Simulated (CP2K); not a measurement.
# PM3 run of SnNH2F (SMILES [NH2][Sn][F])

Aim: the energy change on altering one bond length of SnNH2F at PM3, from 2 runs. 

The results are computed with CP2K 2026.2.

2 further runs of the same task are left out: 2 set aside as unsound or not needed. Runs told in other sessions of the task aren't counted.

**1. The system as given**

SnNH2F: 5 atoms, total charge 0, spin state singlet. As SMILES, `[NH2][Sn][F]`. The shape is that of a PBE0-D4/def2-TZVP optimisation. This is one conformer, not always the lowest.

Bond lengths: N1–Sn2 2.003 Å, Sn2–F3 1.951 Å, N1–H4 1.008 Å, N1–H5 1.010 Å. Angles: N1–Sn2–F3 92.0°, Sn2–N1–H4 126.2°, Sn2–N1–H5 121.8°, H4–N1–H5 112.0°.

**2. A single-point energy at PM3**

molecule.inp

```
&GLOBAL
  PROJECT molecule
  RUN_TYPE ENERGY
  PRINT_LEVEL MEDIUM
&END GLOBAL

&FORCE_EVAL
  METHOD QUICKSTEP
  &DFT
    CHARGE 0
    MULTIPLICITY 1
    &QS
      METHOD PM3
      EPS_DEFAULT 1.0E-10
      &SE
        &COULOMB
          CUTOFF [angstrom] 50
          RC_RANGE [angstrom] 0
        &END COULOMB
        &EXCHANGE
          CUTOFF [angstrom] 50
          RC_RANGE [angstrom] 0
        &END EXCHANGE
      &END SE
    &END QS
    &POISSON
      PERIODIC NONE
      POISSON_SOLVER ANALYTIC
    &END POISSON
    ! SCF settings
    &SCF
      SCF_GUESS ATOMIC
      EPS_SCF 1.0E-07
      MAX_SCF 30
      &OT ON
        MINIMIZER DIIS
        PRECONDITIONER FULL_ALL
      &END OT
      &OUTER_SCF
        EPS_SCF 1.0E-07
        MAX_SCF 8
      &END OUTER_SCF
    &END SCF
    &PRINT
      &MOMENTS
        PERIODIC F
        REFERENCE COM
        MAX_MOMENT 1
      &END MOMENTS
      &MO_CUBES
        NLUMO 5
        NHOMO -1
        WRITE_CUBE F
      &END MO_CUBES
      &HIRSHFELD OFF
      &END HIRSHFELD
    &END PRINT
  &END DFT
  ! structure
  &SUBSYS
    &CELL
      ABC [angstrom] 17.7 19.1 18.6
      PERIODIC NONE
    &END CELL
    &COORD
      SCALED T
      N    0.47666949   0.53658639   0.47276344
      Sn   0.51292938   0.50783246   0.57042473
      F    0.54840960   0.41766492   0.53446237
      H    0.45159040   0.58233508   0.46008602
      H    0.48213277   0.50494241   0.42957527
    &END COORD
  &END SUBSYS
&END FORCE_EVAL
```

Launch:

```bash
$ OMP_NUM_THREADS=1 cp2k.psmp -i molecule.inp > molecule.out 2>&1
```

What it wrote:

```text
CP2K| version string:                                       CP2K version 2026.2
[...]
 GLOBAL| Method name                                                        CP2K
[...]
 GLOBAL| Run type                                                         ENERGY
[...]
                             - Atoms:                                          5
[...]
                             - Spherical basis functions:                     14
[...]
 Number of electrons:                                                         18
[...]
     1 OT DIIS     0.15E+00    0.0     0.35414148       -24.3662404724 -2.44E+01
[...]
     4 OT DIIS     0.15E+00    0.0     0.00000004       -26.3093107823 -7.64E-13
  *** SCF run converged in     4 steps ***
  Core-core repulsion energy [eV]:                            669.24571566256145
  Core Hamiltonian energy [eV]:                             -1219.29450690578165
  Two-electron integral energy [eV]:                         -331.72792691044589
  Electronic energy [eV]:                                   -1385.15847036100445
  Total energy [eV]:                                         -715.91275469844300
  Atomic reference energy [eV]:                               713.53425759316463
  Heat of formation [kcal/mol]:                               -54.84945061001700
[...]
 SE_DIPOLE| Moment [Debye]          1.10340052      -2.14959084       0.63302724
 SE_DIPOLE| Derivative [a.u.]       0.00000000       0.00000000       0.00000000
 *** WARNING in qs_scf_post_se.F:140 :: Printing of MO cube files not ***
 *** implemented for Semi-Empirical method.                           ***
 ENERGY| Total FORCE_EVAL ( QS ) energy [hartree]            -26.309310782294205
[...]
```

It took 0.38 s on 1 thread of Arm Neoverse V2, shared host.

**3. The distorted shape at the same level**

run.inp

```
&GLOBAL
    PROJECT_NAME run
    RUN_TYPE ENERGY
    PRINT_LEVEL MEDIUM
&END GLOBAL
&FORCE_EVAL
    METHOD QS
    &DFT
        CHARGE 0
        MULTIPLICITY 1
        &QS
            METHOD PM3
            EPS_DEFAULT 1.0E-10
            &SE
                &COULOMB
                    CUTOFF [angstrom] 50
                    RC_RANGE [angstrom] 0
                &END COULOMB
                &EXCHANGE
                    CUTOFF [angstrom] 50
                    RC_RANGE [angstrom] 0
                &END EXCHANGE
            &END SE
        &END QS
        &POISSON
            PERIODIC NONE
            POISSON_SOLVER ANALYTIC
        &END POISSON
        &SCF
            SCF_GUESS ATOMIC
            EPS_SCF 1.0E-07
            MAX_SCF 30
            &OT ON
                MINIMIZER DIIS
                PRECONDITIONER FULL_ALL
            &END OT
            &OUTER_SCF
                EPS_SCF 1.0E-07
                MAX_SCF 8
            &END OUTER_SCF
        &END SCF
        &PRINT
            &MOMENTS
                PERIODIC F
                REFERENCE COM
                MAX_MOMENT 1
            &END MOMENTS
            &MO_CUBES
                NLUMO 5
                NHOMO -1
                WRITE_CUBE F
            &END MO_CUBES
            &HIRSHFELD OFF
            &END HIRSHFELD
        &END PRINT
    &END DFT
    &SUBSYS
        &CELL
            ABC [angstrom] 18.1 19.8 18.6
            PERIODIC NONE
        &END CELL
        &COORD
            SCALED T
            N    0.48699503   0.51764038   0.47276344
            Sn   0.52245359   0.48990301   0.57042473
            F    0.55714972   0.40292321   0.53446237
            H    0.44285028   0.59707679   0.44994409
            H    0.49233757   0.48711513   0.42957527
        &END COORD
    &END SUBSYS
&END FORCE_EVAL
```

Launch:

```bash
$ OMP_NUM_THREADS=1 cp2k.psmp -i run.inp > run.out 2>&1
```

What it wrote:

```text
CP2K| version string:                                       CP2K version 2026.2
[...]
 GLOBAL| Method name                                                        CP2K
[...]
 GLOBAL| Run type                                                         ENERGY
[...]
                             - Atoms:                                          5
[...]
                             - Spherical basis functions:                     14
[...]
 Number of electrons:                                                         18
[...]
     1 OT DIIS     0.15E+00    0.0     0.27508614       -24.6277405657 -2.46E+01
[...]
     3 OT DIIS     0.15E+00    0.0     0.00000009       -26.1650579399 -3.02E-12
  *** SCF run converged in     3 steps ***
  Core-core repulsion energy [eV]:                            640.72556608089985
  Core Hamiltonian energy [eV]:                             -1214.52630896407027
  Two-electron integral energy [eV]:                         -276.37338469638314
  Electronic energy [eV]:                                   -1352.71300131226189
  Total energy [eV]:                                         -711.98743523136216
  Atomic reference energy [eV]:                               713.53425759316463
  Heat of formation [kcal/mol]:                                35.67057388797053
[...]
 SE_DIPOLE| Moment [Debye]          1.17326514      -2.35396613       0.53191062
 SE_DIPOLE| Derivative [a.u.]       0.00000000       0.00000000       0.00000000
 *** WARNING in qs_scf_post_se.F:140 :: Printing of MO cube files not ***
 *** implemented for Semi-Empirical method.                           ***
 ENERGY| Total FORCE_EVAL ( QS ) energy [hartree]            -26.165057939889238
[...]
```

Wall time 0.36 s (1 thread of Arm Neoverse V2, shared host).

**4. Summary of results**

At PM3:

| quantity | value |
| --- | --- |
| first shape: total energy | -26.30931 Eh |
| first shape: dipole moment | 2.50 D |
| first shape: heat of formation | -54.8 kcal/mol |
| distorted shape: total energy | -26.16506 Eh |
| distorted shape: dipole moment | 2.68 D |
| distorted shape: heat of formation | 35.7 kcal/mol |
| energy change with the N1–H4 bond stretched from 1.008 to 1.815 Å | 3.925 eV |

In words: One bond (distorted shape) is far stretched, which a spin-restricted single reference describes badly. With the N1–H4 bond stretched from 1.008 to 1.815 Å the energy rises by 3.93 eV (91 kcal/mol). The first shape isn't relaxed at this level, so the change isn't measured from a minimum. A restricted reference can't describe the breaking bond well at this length.
